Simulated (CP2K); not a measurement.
# AM1 run of CH2I2 (SMILES ICI)

What is the vertical singlet–triplet gap of CH2I2 at AM1? 

The calculation is run with CP2K 2026.2.

## 1. The system as given

The species is CH2I2 (5 atoms), meant as a singlet with charge 0. SMILES: `ICI`. The shape is that of a PBE0-D4/def2-TZVP optimisation.

Bond lengths: I1–C2 2.122 Å, C2–I3 2.122 Å, C2–H4 1.084 Å, C2–H5 1.084 Å. Angles: I1–C2–I3 115.2°, I1–C2–H4 107.5°, I1–C2–H5 107.5°, I3–C2–H4 107.5°, I3–C2–H5 107.5°, H4–C2–H5 111.7°.

## 2. The energy at AM1

Input file mol.inp:

```
&GLOBAL
   PROJECT mol
   RUN_TYPE ENERGY
   PRINT_LEVEL MEDIUM
&END GLOBAL

&FORCE_EVAL
   METHOD QUICKSTEP
   &DFT
      # Quickstep
      &QS
         METHOD AM1
         EPS_DEFAULT 1.0E-10
         &SE
            &COULOMB
               CUTOFF [angstrom] 50
               RC_RANGE [angstrom] 0
            &END COULOMB
            &EXCHANGE
               CUTOFF [angstrom] 50
               RC_RANGE [angstrom] 0
            &END EXCHANGE
         &END SE
      &END QS
      # isolated system
      &POISSON
         PERIODIC NONE
         POISSON_SOLVER ANALYTIC
      &END POISSON
      &SCF
         SCF_GUESS ATOMIC
         EPS_SCF 1.0E-06
         MAX_SCF 100
         ADDED_MOS 8
         &DIAGONALIZATION
            ALGORITHM STANDARD
         &END DIAGONALIZATION
         &MIXING
            METHOD DIRECT_P_MIXING
            ALPHA 0.4
         &END MIXING
      &END SCF
      # extra output
      &PRINT
         &MOMENTS
            PERIODIC F
            REFERENCE COM
            MAX_MOMENT 1
         &END MOMENTS
         &MO ON
            ENERGIES T
            OCCUPATION_NUMBERS T
            NDIGITS 6
            &EACH
               QS_SCF 0
            &END EACH
            ADD_LAST NUMERIC
         &END MO
         &HIRSHFELD OFF
         &END HIRSHFELD
      &END PRINT
   &END DFT
   # structure
   &SUBSYS
      &CELL
         ABC 10.6 10.1 10.6
         PERIODIC NONE
      &END CELL
      &COORD
         UNIT bohr
         I     -1.2271881    -1.8870805     3.0696711
         C     -0.2517115     0.1713982    -0.2309245
         I      3.6356441     0.0850377    -1.2133931
         H     -0.7625045     2.1285875     0.0901399
         H     -1.3001316    -0.6370267    -1.7935391
      &END COORD
      &TOPOLOGY
         &CENTER_COORDINATES
         &END CENTER_COORDINATES
      &END TOPOLOGY
   &END SUBSYS
&END FORCE_EVAL
```

On the command line:

```
$ OMP_NUM_THREADS=1 cp2k.psmp -i mol.inp > mol.out 2>&1
```

Log:

```text
CP2K| version string:                                       CP2K version 2026.2
[...]
 GLOBAL| Method name                                                        CP2K
[...]
 GLOBAL| Run type                                                         ENERGY
[...]
 *** WARNING in qs_environment.F:2210 :: More added MOs requested than     ***
 *** available. The full set of unoccupied MOs will be used. Use           ***
 *** 'ADDED_MOS -1' to always use all available MOs and to get rid of this ***
[...]
                             - Atoms:                                          5
[...]
                             - Spherical basis functions:                     14
[...]
 Number of electrons:                                                         20
[...]
     1 P_Mix/Diag. 0.40E+00    0.0     0.71416809       -28.6759583297 -2.87E+01
[...]
    19 DIIS/Diag.  0.43E-06    0.0     0.00000063       -31.2514486344 -6.47E-11
  *** SCF run converged in    19 steps ***
  Core-core repulsion energy [eV]:                            764.15058058811394
  Core Hamiltonian energy [eV]:                             -1392.95592001525733
  Two-electron integral energy [eV]:                         -443.17965087349779
  Electronic energy [eV]:                                   -1614.54574545200626
  Total energy [eV]:                                         -850.39516486389232
  Atomic reference energy [eV]:                               851.47946626689736
  Heat of formation [kcal/mol]:                                25.00458634930109
[...]
 SE_DIPOLE| Moment [Debye]          0.79623535      -0.58643420       0.63375668
 SE_DIPOLE| Derivative [a.u.]       0.00000000       0.00000000       0.00000000
 ENERGY| Total FORCE_EVAL ( QS ) energy [hartree]            -31.251448634391984
[...]
```

It took 0.26 s on 1 thread of Arm Neoverse V1, shared host.

## 3. The triplet at the same level

Input file mol.inp:

```
&GLOBAL
  PROJECT_NAME mol
  RUN_TYPE ENERGY
  PRINT_LEVEL MEDIUM
&END

&FORCE_EVAL
  METHOD QUICKSTEP
  &DFT
    MULTIPLICITY 3
    UKS T
    ! Quickstep
    &QS
      METHOD AM1
      EPS_DEFAULT 1.0E-10
      &SE
        &COULOMB
          CUTOFF [angstrom] 50
          RC_RANGE [angstrom] 0
        &END
        &EXCHANGE
          CUTOFF [angstrom] 50
          RC_RANGE [angstrom] 0
        &END
      &END
    &END
    &POISSON
      PERIODIC NONE
      POISSON_SOLVER ANALYTIC
    &END
    ! self-consistent field
    &SCF
      SCF_GUESS ATOMIC
      EPS_SCF 1.0E-06
      MAX_SCF 100
      ADDED_MOS 8
      &DIAGONALIZATION
        ALGORITHM STANDARD
      &END
      &MIXING
        METHOD DIRECT_P_MIXING
        ALPHA 0.4
      &END
    &END
    ! extra output
    &PRINT
      &MOMENTS
        PERIODIC F
        REFERENCE COM
        MAX_MOMENT 1
      &END
      &MO ON
        ENERGIES T
        OCCUPATION_NUMBERS T
        NDIGITS 6
        &EACH
          QS_SCF 0
        &END
        ADD_LAST NUMERIC
      &END
      &HIRSHFELD OFF
      &END
    &END
  &END
  &SUBSYS
    &CELL
      ABC 10.6 10.1 10.6
      PERIODIC NONE
    &END
    &COORD
      UNIT bohr
      I     -1.2271881    -1.8870805     3.0696711
      C     -0.2517115     0.1713982    -0.2309245
      I      3.6356441     0.0850377    -1.2133931
      H     -0.7625045     2.1285875     0.0901399
      H     -1.3001316    -0.6370267    -1.7935391
    &END
    &TOPOLOGY
      &CENTER_COORDINATES
      &END
    &END
  &END
&END
```

On the command line:

```
$ OMP_NUM_THREADS=1 cp2k.psmp -i mol.inp > mol.out 2>&1
```

Log:

```text
CP2K| version string:                                       CP2K version 2026.2
[...]
 GLOBAL| Method name                                                        CP2K
[...]
 GLOBAL| Run type                                                         ENERGY
[...]
 *** WARNING in qs_environment.F:2191 :: More ADDED_MOs requested for beta ***
 *** spin than available.                                                  ***
 *** WARNING in qs_environment.F:2210 :: More added MOs requested than     ***
 *** available. The full set of unoccupied MOs will be used. Use           ***
 *** 'ADDED_MOS -1' to always use all available MOs and to get rid of this ***
[...]
                             - Atoms:                                          5
[...]
                             - Spherical basis functions:                     14
[...]
 Number of electrons:                                                         11
[...]
     1 P_Mix/Diag. 0.40E+00    0.0     0.42242631       -28.6759583297 -2.87E+01
[...]
    22 DIIS/Diag.  0.10E-05    0.0     0.00000089       -31.1386459763 -2.53E-11
  *** SCF run converged in    22 steps ***
  Core-core repulsion energy [eV]:                            764.15058058811394
  Core Hamiltonian energy [eV]:                             -1389.91775498912079
  Two-electron integral energy [eV]:                         -443.11694806888994
  Electronic energy [eV]:                                   -1611.47622902356579
  Total energy [eV]:                                         -847.32564843545185
  Atomic reference energy [eV]:                               851.47946626689736
  Heat of formation [kcal/mol]:                                95.78932237641388
[...]
 SE_DIPOLE| Moment [Debye]          0.97282257      -0.71633003       0.77399986
 SE_DIPOLE| Derivative [a.u.]       0.00000000       0.00000000       0.00000000
 ENERGY| Total FORCE_EVAL ( QS ) energy [hartree]            -31.138645976334558
[...]
```

It took 0.28 s on 1 thread of Arm Neoverse V1, shared host.

## 4. What came out

Level: AM1.

```
                                        quantity          value
                           singlet: total energy   -31.25145 Eh
                          singlet: dipole moment         1.17 D
                            singlet: HOMO energy      -10.67 eV
                            singlet: LUMO energy       -0.54 eV
                          singlet: HOMO–LUMO gap       10.13 eV
                      singlet: heat of formation  25.0 kcal/mol
                           triplet: total energy   -31.13865 Eh
                          triplet: dipole moment         1.43 D
     triplet: HOMO energy (highest over α and β)       -7.97 eV
      triplet: LUMO energy (lowest over α and β)       -4.00 eV
                      triplet: heat of formation  95.8 kcal/mol
vertical energy of the triplet above the singlet       3.070 eV
```

**Reading.** At this shape the triplet lies 3.07 eV (71 kcal/mol) above the singlet. Mulliken charges (triplet) run from -0.45 on C2 to +0.13 on H4.
